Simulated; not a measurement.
# FH₃NSn radical: an energy map over two coordinates

A grid of calculations on FH₃NSn, SMILES [NH2][SnH][F], spin multiplicity 2, to see where the energy is lowest and how it rises around there.

Method: UKS PBE-D4/def2-SVP; program: unnamed code.

## Step 1: Where the work starts

6 atoms, charge 0, spin multiplicity 2.

Atoms are counted from 1 here; the program's logs count them from 0.

Bond lengths: N1–Sn2 2.097 Å, N1–H4 1.031 Å, N1–H5 1.030 Å, Sn2–F3 1.978 Å, Sn2–H6 1.786 Å. Angles: Sn2–N1–H4 111.7°, Sn2–N1–H5 115.7°, H4–N1–H5 107.2°, N1–Sn2–F3 97.3°, N1–Sn2–H6 104.8°, F3–Sn2–H6 103.6°.

Geometry (Å):

```xyz
6
FH3NSn
N    -0.5966    0.2404   -0.8445
Sn    0.1937   -0.5739    0.9189
F     2.1054   -0.3944    0.4451
H    -0.0336   -0.0169   -1.6694
H    -1.5743   -0.0094   -1.0525
H    -0.0525    0.6902    2.1560
```

This geometry comes from a loose relaxation at PBE in a small basis, which is not shown.

## Step 2: Geometry optimisation

The input, input.yaml:

```yaml
crystal:
  periodic: [false, false, false]
  atoms:
    - { symbol: "N", position_ang: [-0.596636, 0.240408, -0.844478] }
    - { symbol: Sn, position_ang: [0.193722, -0.573881, 0.91893] }
    - { symbol: F, position_ang: [2.105377, -0.394425, 0.445147] }
    - { symbol: H, position_ang: [-0.033572, -0.016898, -1.669372] }
    - { symbol: H, position_ang: [-1.574342, -0.009434, -1.052458] }
    - { symbol: H, position_ang: [-0.05255, 0.69023, 2.15603] }
magnetization:
  spin_polarized: true
  initial_magnetization: 1
basis:
  gaussian: { orbitals: def2-SVP }
hamiltonian:
  xc: pbe
  dispersion: d4
output:
  forces: true
relax:
  f_tol: 0.003
  max_steps: 120
```

Command:

```sh
> dft run input.yaml --threads 1 --pin off --max-ram 2560MiB --backend cpu --events-out ev --progress --plain --runs-dir out
```

The program printed:

```text
Warning: RAYON_NUM_THREADS=1 ignored (pool sized by the plan → 1); use --threads N
The last accepted step is kept in <dir> (removed where the run ends without a failure and the disk answers)
Engine: dft, aarch64-unknown-linux-gnu
Functional definition: PBE
  parameter kappa = 0.804
  parameter beta = 0.06672455060314922
  exchange = pbe_x(kappa = kappa, mu = beta*pi^2/3)
  correlation = pbe_c(beta = beta)
785 factors; their error is unknown
mean field evaluation 1: about -10067.9192 eV, gradient 5.2e1 eV
mean field evaluation 2: about -9979.2378 eV, gradient 1.2e2 eV
mean field evaluation 4: about -10076.7359 eV, gradient 1.8e1 eV
mean field evaluation 8: about -10079.1697 eV, gradient 1.1e-1 eV
mean field evaluation 16: about -10079.1435 eV, gradient 3.6e-4 eV
mean field -10079.14350419 eV, -370.4016918902 hartree, gradient 1.2e-5 eV, S^2 0.753300; 0 other end points of the search recorded, 0 dependent functions left out
the calculation of the forces begins
reference -10079.14353957 eV, -370.4016931903 hartree; 21, 20 occupied and 48, 49 virtual orbitals, 785 factors
relax step   1: F+E_penalty+E_count = -10079.23642507 eV  Δ(F+E_penalty+E_count) = +0.000e0 eV  max|allowed force component| = 7.332e-3 eV/Å  Δτ_max = 0.0000 Å  (30 SCF iters, accepted)
these checks for a lower state are left out or cut short: starts, cluster_reference, orbital_swaps, neighbouring_geometries, increment
785 factors; their error is unknown
mean field -10079.14356492 eV, -370.4016941220 hartree, gradient 2.3e-5 eV, S^2 0.753300; 0 other end points of the search recorded, 0 dependent functions left out
the calculation of the forces begins
reference -10079.14360031 eV, -370.4016954225 hartree; 21, 20 occupied and 48, 49 virtual orbitals, 785 factors
relax step   2: F+E_penalty+E_count = -10079.23646320 eV  Δ(F+E_penalty+E_count) = -3.813e-5 eV  max|allowed force component| = 4.209e-3 eV/Å  Δτ_max = 0.0055 Å  (25 SCF iters, accepted)
these checks for a lower state are left out or cut short: starts, cluster_reference, orbital_swaps, neighbouring_geometries, increment
785 factors; their error is unknown
mean field evaluation 32: about -10079.1436 eV, gradient 9.6e-6 eV
mean field -10079.14358074 eV, -370.4016947035 hartree, gradient 9.6e-6 eV, S^2 0.753298; 0 other end points of the search recorded, 0 dependent functions left out
the calculation of the forces begins
reference -10079.14361613 eV, -370.4016960040 hartree; 21, 20 occupied and 48, 49 virtual orbitals, 785 factors
relax step   3: F+E_penalty+E_count = -10079.23647041 eV  Δ(F+E_penalty+E_count) = -7.213e-6 eV  max|allowed force component| = 2.185e-3 eV/Å  Δτ_max = 0.0019 Å  (24 SCF iters, accepted)
these checks for a lower state are left out or cut short: starts, cluster_reference, orbital_swaps, neighbouring_geometries, increment
785 factors; their error is unknown
mean field -10079.14359578 eV, -370.4016952562 hartree, gradient 1.4e-5 eV, S^2 0.753295; 0 other end points of the search recorded, 0 dependent functions left out
the calculation of the forces begins
reference -10079.14363117 eV, -370.4016965567 hartree; 21, 20 occupied and 48, 49 virtual orbitals, 785 factors
relax step   4: F+E_penalty+E_count = -10079.23647581 eV  Δ(F+E_penalty+E_count) = -5.399e-6 eV  max|allowed force component| = 2.222e-3 eV/Å  Δτ_max = 0.0035 Å  (25 SCF iters, accepted)
785 factors; their error is unknown
mean field -10079.14359578 eV, -370.4016952562 hartree, gradient 1.5e-5 eV, S^2 0.753295; 1 other end points of the search recorded, 0 dependent functions left out
the calculation of the forces begins
reference -10079.14363117 eV, -370.4016965567 hartree; 21, 20 occupied and 48, 49 virtual orbitals, 785 factors
Total energy: -10079.23651120 eV, -370.4051098348 hartree
Atom 0 at    -0.596603     0.240609    -0.845648 Å, force     0.001144     0.000999     0.001732 eV/Å
Atom 1 at     0.195088    -0.574204     0.917101 Å, force     0.002222    -0.000183     0.000046 eV/Å
Atom 2 at     2.109114    -0.395779     0.451950 Å, force    -0.000927    -0.000321     0.000084 eV/Å
Atom 3 at    -0.037755    -0.014972    -1.673707 Å, force    -0.000002    -0.000562    -0.000652 eV/Å
Atom 4 at    -1.574929    -0.009855    -1.048964 Å, force    -0.001565    -0.000047    -0.000775 eV/Å
Atom 5 at    -0.052916     0.690202     2.153066 Å, force    -0.000872     0.000113    -0.000436 eV/Å
Dipole moment:    -0.610102    -0.233107    -0.131290 e Å
```

Run time: 13 s. Hardware: 1 thread of Arm Neoverse V1, shared host; peak memory 0.14 GiB.

Along the way:

```
step  energy from step 1 (eV)  largest force component (eV/Å)
   1                   0.0000                          0.0073
   2                   0.0000                          0.0042
   3                   0.0000                          0.0022
   4                  -0.0001                          0.0022
```

Distances of close pairs at the start and the end, largest changes first:

| bond | before (Å) | after (Å) | change (Å) |
| --- | --- | --- | --- |
| Sn2–H6 | 1.786 | 1.785 | -0.000 |
| N1–H5 | 1.030 | 1.030 | -0.000 |
| N1–H4 | 1.031 | 1.031 | -0.000 |
| N1–Sn2 | 2.097 | 2.097 | +0.000 |
| Sn2–F3 | 1.978 | 1.978 | +0.000 |

## Step 3: The grid

- umbrella angle at N1 (between each of its bonds and their common axis; 90 is planar): 15 values from 60.7 to 119.3 °
- change of the bonds N1–Sn2, N1–H4, N1–H5, all alike: 15 values from −0.152 to 0.236 Å

Nothing else is relaxed (all other coordinates rigid). Energies count from the relaxed molecule at the same level. Points are written as (first, second).

Below, 3 of the grid's runs; all are launched alike.

## Step 4: Point (73.3°, 0.097 Å)

The input, input.yaml:

```yaml
crystal:
  periodic: [false, false, false]
  atoms:
    - { symbol: "N", position_ang: [-0.596603, 0.240609, -0.845648] }
    - { symbol: Sn, position_ang: [0.284748, 0.66339, 1.118712] }
    - { symbol: F, position_ang: [2.133006, 1.012369, 0.507277] }
    - { symbol: H, position_ang: [0.042655, 0.617191, -1.695534] }
    - { symbol: H, position_ang: [-1.64438, 0.622183, -1.010004] }
    - { symbol: H, position_ang: [-0.324582, 2.285248, 1.55014] }
magnetization:
  spin_polarized: true
  initial_magnetization: 1
basis:
  gaussian: { orbitals: def2-SVP }
hamiltonian:
  xc: pbe
  dispersion: d4
output:
  forces: true
```

Command:

```sh
> dft run input.yaml --threads 1 --pin off --max-ram 2560MiB --backend cpu --events-out ev --progress --plain --runs-dir out
```

The program printed:

```text
Warning: RAYON_NUM_THREADS=1 ignored (pool sized by the plan → 1); use --threads N
Engine: dft, aarch64-unknown-linux-gnu
Functional definition: PBE
  parameter kappa = 0.804
  parameter beta = 0.06672455060314922
  exchange = pbe_x(kappa = kappa, mu = beta*pi^2/3)
  correlation = pbe_c(beta = beta)
785 factors; their error is unknown
mean field evaluation 1: about -10067.7099 eV, gradient 5.0e1 eV
mean field evaluation 2: about -9973.8106 eV, gradient 1.2e2 eV
mean field evaluation 4: about -10069.8689 eV, gradient 3.4e1 eV
mean field evaluation 8: about -10078.4638 eV, gradient 4.0e-1 eV
mean field evaluation 16: about -10078.4394 eV, gradient 1.1e-3 eV
mean field -10078.43940183 eV, -370.3758166057 hartree, gradient 3.5e-5 eV, S^2 0.753404; 1 other end points of the search recorded, 0 dependent functions left out
the calculation of the forces begins
reference -10078.43943715 eV, -370.3758179037 hartree; 21, 20 occupied and 48, 49 virtual orbitals, 785 factors
Total energy: -10078.53178704 eV, -370.3792116994 hartree
Atom 0 at    -0.596603     0.240609    -0.845648 Å, force    -0.545226     2.245819    -1.404517 eV/Å
Atom 1 at     0.284748     0.663390     1.118712 Å, force    -0.559209    -0.220379    -1.571163 eV/Å
Atom 2 at     2.133006     1.012369     0.507277 Å, force    -0.007364    -0.027995     0.044672 eV/Å
Atom 3 at     0.042655     0.617191    -1.695534 Å, force    -1.650999    -1.054254     2.292100 eV/Å
Atom 4 at    -1.644380     0.622183    -1.010004 Å, force     2.802699    -1.004068     0.483222 eV/Å
Atom 5 at    -0.324582     2.285248     1.550140 Å, force    -0.039901     0.060877     0.155686 eV/Å
Dipole moment:    -0.501534     0.098814     0.113886 e Å
```

Run time: 3.1 s. Hardware: 1 thread of Arm Neoverse V1, shared host; peak memory 0.12 GiB.

That is 0.70 eV from the zero.

## Step 5: Point (119.3°, 0.125 Å)

The input, input.yaml:

```yaml
crystal:
  periodic: [false, false, false]
  atoms:
    - { symbol: "N", position_ang: [-0.596603, 0.240609, -0.845648] }
    - { symbol: Sn, position_ang: [0.150436, -1.030471, 0.816934] }
    - { symbol: F, position_ang: [2.076398, -0.930816, 0.378262] }
    - { symbol: H, position_ang: [-0.034288, -0.272188, -1.716035] }
    - { symbol: H, position_ang: [-1.608396, -0.266753, -1.076324] }
    - { symbol: H, position_ang: [0.001262, -0.007628, 2.272743] }
magnetization:
  spin_polarized: true
  initial_magnetization: 1
basis:
  gaussian: { orbitals: def2-SVP }
hamiltonian:
  xc: pbe
  dispersion: d4
output:
  forces: true
```

Command:

```sh
> dft run input.yaml --threads 1 --pin off --max-ram 2560MiB --backend cpu --events-out ev --progress --plain --runs-dir out
```

The program printed:

```text
Warning: RAYON_NUM_THREADS=1 ignored (pool sized by the plan → 1); use --threads N
Engine: dft, aarch64-unknown-linux-gnu
Functional definition: PBE
  parameter kappa = 0.804
  parameter beta = 0.06672455060314922
  exchange = pbe_x(kappa = kappa, mu = beta*pi^2/3)
  correlation = pbe_c(beta = beta)
785 factors; their error is unknown
mean field evaluation 1: about -10068.0616 eV, gradient 4.9e1 eV
mean field evaluation 2: about -9971.7477 eV, gradient 1.3e2 eV
mean field evaluation 4: about -10076.8871 eV, gradient 1.5e1 eV
mean field evaluation 8: about -10078.5955 eV, gradient 1.7e-1 eV
mean field evaluation 16: about -10078.5686 eV, gradient 7.3e-4 eV
mean field -10078.56860646 eV, -370.3805647882 hartree, gradient 5.8e-5 eV, S^2 0.753673; 0 other end points of the search recorded, 0 dependent functions left out
the calculation of the forces begins
reference -10078.56864060 eV, -370.3805660429 hartree; 21, 20 occupied and 48, 49 virtual orbitals, 785 factors
Total energy: -10078.66080329 eV, -370.3839529592 hartree
Atom 0 at    -0.596603     0.240609    -0.845648 Å, force    -0.995937    -3.768672    -2.391702 eV/Å
Atom 1 at     0.150436    -1.030471     0.816934 Å, force    -0.203790     0.698720    -0.570691 eV/Å
Atom 2 at     2.076398    -0.930816     0.378262 Å, force    -0.011154    -0.050551     0.063241 eV/Å
Atom 3 at    -0.034288    -0.272188    -1.716035 Å, force    -1.259237     1.607292     2.194000 eV/Å
Atom 4 at    -1.608396    -0.266753    -1.076324 Å, force     2.434848     1.566558     0.687190 eV/Å
Atom 5 at     0.001262    -0.007628     2.272743 Å, force     0.035269    -0.053347     0.017962 eV/Å
Dipole moment:    -0.569890    -0.338351    -0.058710 e Å
```

It took 2.7 s on 1 thread of Arm Neoverse V1, shared host; peak memory 0.12 GiB.

Energy on the map's scale: 0.58 eV.

## Step 6: Grid point (106.7°, −0.014 Å)

The input, input.yaml:

```yaml
crystal:
  periodic: [false, false, false]
  atoms:
    - { symbol: "N", position_ang: [-0.596603, 0.240609, -0.845648] }
    - { symbol: Sn, position_ang: [0.193068, -0.549526, 0.912636] }
    - { symbol: F, position_ang: [2.106358, -0.367516, 0.445852] }
    - { symbol: H, position_ang: [-0.043237, -0.00167, -1.664015] }
    - { symbol: H, position_ang: [-1.564168, 0.003385, -1.045866] }
    - { symbol: H, position_ang: [-0.060143, 0.725079, 2.137015] }
magnetization:
  spin_polarized: true
  initial_magnetization: 1
basis:
  gaussian: { orbitals: def2-SVP }
hamiltonian:
  xc: pbe
  dispersion: d4
output:
  forces: true
```

Command:

```sh
> dft run input.yaml --threads 1 --pin off --max-ram 2560MiB --backend cpu --events-out ev --progress --plain --runs-dir out
```

The program printed:

```text
Warning: RAYON_NUM_THREADS=1 ignored (pool sized by the plan → 1); use --threads N
Engine: dft, aarch64-unknown-linux-gnu
Functional definition: PBE
  parameter kappa = 0.804
  parameter beta = 0.06672455060314922
  exchange = pbe_x(kappa = kappa, mu = beta*pi^2/3)
  correlation = pbe_c(beta = beta)
785 factors; their error is unknown
mean field evaluation 1: about -10067.8155 eV, gradient 5.2e1 eV
mean field evaluation 2: about -9980.2273 eV, gradient 1.2e2 eV
mean field evaluation 4: about -10076.9935 eV, gradient 1.7e1 eV
mean field evaluation 8: about -10079.1601 eV, gradient 1.1e-1 eV
mean field evaluation 16: about -10079.1344 eV, gradient 3.3e-4 eV
mean field -10079.13437222 eV, -370.4013562965 hartree, gradient 1.0e-5 eV, S^2 0.753225; 0 other end points of the search recorded, 0 dependent functions left out
the calculation of the forces begins
reference -10079.13440752 eV, -370.4013575937 hartree; 21, 20 occupied and 48, 49 virtual orbitals, 785 factors
Total energy: -10079.22749349 eV, -370.4047784401 hartree
Atom 0 at    -0.596603     0.240609    -0.845648 Å, force     0.172086     0.311966     0.426059 eV/Å
Atom 1 at     0.193068    -0.549526     0.912636 Å, force     0.065616    -0.048883     0.142488 eV/Å
Atom 2 at     2.106358    -0.367516     0.445852 Å, force    -0.000335    -0.002731    -0.003374 eV/Å
Atom 3 at    -0.043237    -0.001670    -1.664015 Å, force     0.321660    -0.130416    -0.462139 eV/Å
Atom 4 at    -1.564168     0.003385    -1.045866 Å, force    -0.555664    -0.125311    -0.106733 eV/Å
Atom 5 at    -0.060143     0.725079     2.137015 Å, force    -0.003364    -0.004625     0.003699 eV/Å
Dipole moment:    -0.612237    -0.228223    -0.133883 e Å
```

Wall time 2.7 s (1 thread of Arm Neoverse V1, shared host); peak memory 0.12 GiB.

That is 0.009 eV from the zero.

## Step 7: All points together

225 points were computed. Energies in eV, from the relaxed molecule at the same level:

```tsv
change of the bonds N1–Sn2, N1–H4, N1–H5, all alike (Å) ↓, umbrella angle at N1 (between each of its bonds and their common axis; 90 is planar) (°) →	60.7	64.9	69.1	73.3	77.5	81.6	85.8	90.0	94.2	98.4	102.5	106.7	110.9	115.1	119.3
0.236	1.79	1.88	2.01	2.09	2.10	2.08	2.04	1.98	1.90	1.82	1.73	1.64	1.56	1.52	1.52
0.208	1.53	1.60	1.71	1.77	1.78	1.76	1.72	1.66	1.59	1.51	1.43	1.34	1.28	1.24	1.25
0.180	1.28	1.33	1.42	1.47	1.47	1.45	1.42	1.36	1.30	1.22	1.14	1.06	1.01	0.98	1.00
0.152	1.05	1.09	1.15	1.18	1.19	1.17	1.13	1.08	1.02	0.94	0.87	0.80	0.75	0.74	0.77
0.125	0.85	0.87	0.91	0.93	0.93	0.91	0.88	0.83	0.77	0.70	0.63	0.57	0.53	0.53	0.58
0.097	0.68	0.68	0.70	0.70	0.70	0.67	0.64	0.59	0.54	0.48	0.42	0.37	0.34	0.35	0.41
0.069	0.54	0.52	0.52	0.51	0.50	0.48	0.44	0.40	0.35	0.29	0.24	0.20	0.18	0.20	0.28
0.042	0.46	0.41	0.39	0.38	0.35	0.33	0.29	0.25	0.21	0.16	0.11	0.08	0.07	0.11	0.20
0.014	0.43	0.36	0.32	0.29	0.26	0.23	0.19	0.16	0.11	0.07	0.03	0.01	0.02	0.07	0.17
−0.014	0.46	0.37	0.31	0.27	0.23	0.20	0.16	0.13	0.09	0.05	0.02	0.01	0.03	0.09	0.22
−0.042	0.58	0.46	0.39	0.33	0.29	0.25	0.21	0.17	0.14	0.11	0.09	0.09	0.12	0.20	0.35
−0.069	0.78	0.65	0.55	0.48	0.43	0.39	0.35	0.31	0.28	0.26	0.25	0.26	0.30	0.40	0.56
−0.097	1.11	0.95	0.84	0.75	0.69	0.64	0.60	0.57	0.54	0.52	0.52	0.54	0.60	0.72	0.90
−0.125	1.57	1.39	1.26	1.16	1.09	1.04	0.99	0.96	0.94	0.92	0.93	0.97	1.04	1.17	1.37
−0.152	2.17	1.96	1.81	1.70	1.62	1.57	1.52	1.49	1.47	1.46	1.48	1.52	1.61	1.76	1.98
```

The largest force on an atom (eV/Å) at each point:

```tsv
change of the bonds N1–Sn2, N1–H4, N1–H5, all alike (Å) ↓, umbrella angle at N1 (between each of its bonds and their common axis; 90 is planar) (°) →	60.7	64.9	69.1	73.3	77.5	81.6	85.8	90.0	94.2	98.4	102.5	106.7	110.9	115.1	119.3
0.236	5.0	4.3	4.5	4.7	4.8	4.8	4.8	4.8	4.8	4.8	4.7	4.6	4.5	5.0	5.8
0.208	4.9	4.2	4.3	4.5	4.6	4.6	4.7	4.7	4.6	4.6	4.5	4.4	4.3	4.8	5.6
0.180	4.6	4.0	4.1	4.3	4.4	4.4	4.4	4.4	4.4	4.3	4.3	4.2	4.0	4.6	5.3
0.152	4.3	3.8	3.8	3.9	4.0	4.1	4.1	4.1	4.1	4.0	3.9	3.8	3.7	4.3	5.0
0.125	3.9	3.5	3.4	3.5	3.6	3.7	3.7	3.7	3.7	3.6	3.5	3.4	3.3	3.9	4.6
0.097	3.4	3.0	2.9	3.0	3.1	3.2	3.2	3.2	3.2	3.1	3.0	2.9	2.9	3.4	4.0
0.069	2.8	2.5	2.3	2.4	2.5	2.5	2.6	2.6	2.5	2.5	2.4	2.3	2.3	2.8	3.3
0.042	2.0	1.8	1.6	1.6	1.7	1.8	1.8	1.8	1.8	1.7	1.6	1.5	1.6	2.0	2.5
0.014	1.0	0.8	0.9	0.9	0.8	0.8	0.9	0.9	0.9	0.8	0.7	0.6	0.7	1.1	1.4
−0.014	1.4	1.0	0.8	0.6	0.7	0.8	0.9	0.9	0.9	0.8	0.7	0.6	0.8	1.0	1.4
−0.042	2.6	2.3	2.1	1.9	1.8	1.7	1.8	1.8	1.9	1.9	1.8	2.0	2.1	2.4	2.7
−0.069	4.1	3.8	3.6	3.4	3.3	3.3	3.2	3.2	3.3	3.3	3.4	3.5	3.7	3.9	4.2
−0.097	6.0	5.8	5.5	5.4	5.3	5.2	5.2	5.2	5.2	5.2	5.3	5.5	5.6	5.9	6.1
−0.125	8.5	8.1	7.9	7.7	7.6	7.5	7.5	7.5	7.5	7.6	7.6	7.8	7.9	8.1	8.4
−0.152	11.7	10.9	10.5	10.3	10.2	10.1	10.1	10.1	10.1	10.2	10.3	10.4	10.6	10.8	11.4
```

## Step 8: What came out

| quantity | value |
| --- | --- |
| lowest point | (106.7°, −0.014 Å), 0.009 eV |
| highest computed point | (60.7°, −0.152 Å), 2.16 eV above the lowest |
| largest force on an atom (eV/Å) | 0.6 at (73.3°, −0.014 Å) to 11.7 at (60.7°, −0.152 Å); 0.6 at the lowest point |
| time for the whole task | 14 min on 1 thread, shared host |

In words: The lowest computed point is at (106.7°, −0.014 Å), 0.009 eV from the relaxed molecule at the same level. The grid is coarse, so the lowest point of the scanned range may lie between grid points; coordinates that were held can hide deeper minima. No other kind of well shows on this grid. The highest computed point, (60.7°, −0.152 Å), lies 2.16 eV above the lowest. Round the minimum the valley is somewhat tilted: raising the first coordinate shifts the best value of the second coordinate upwards (coupling k₁₂/√(k₁₁k₂₂) about −0.3).
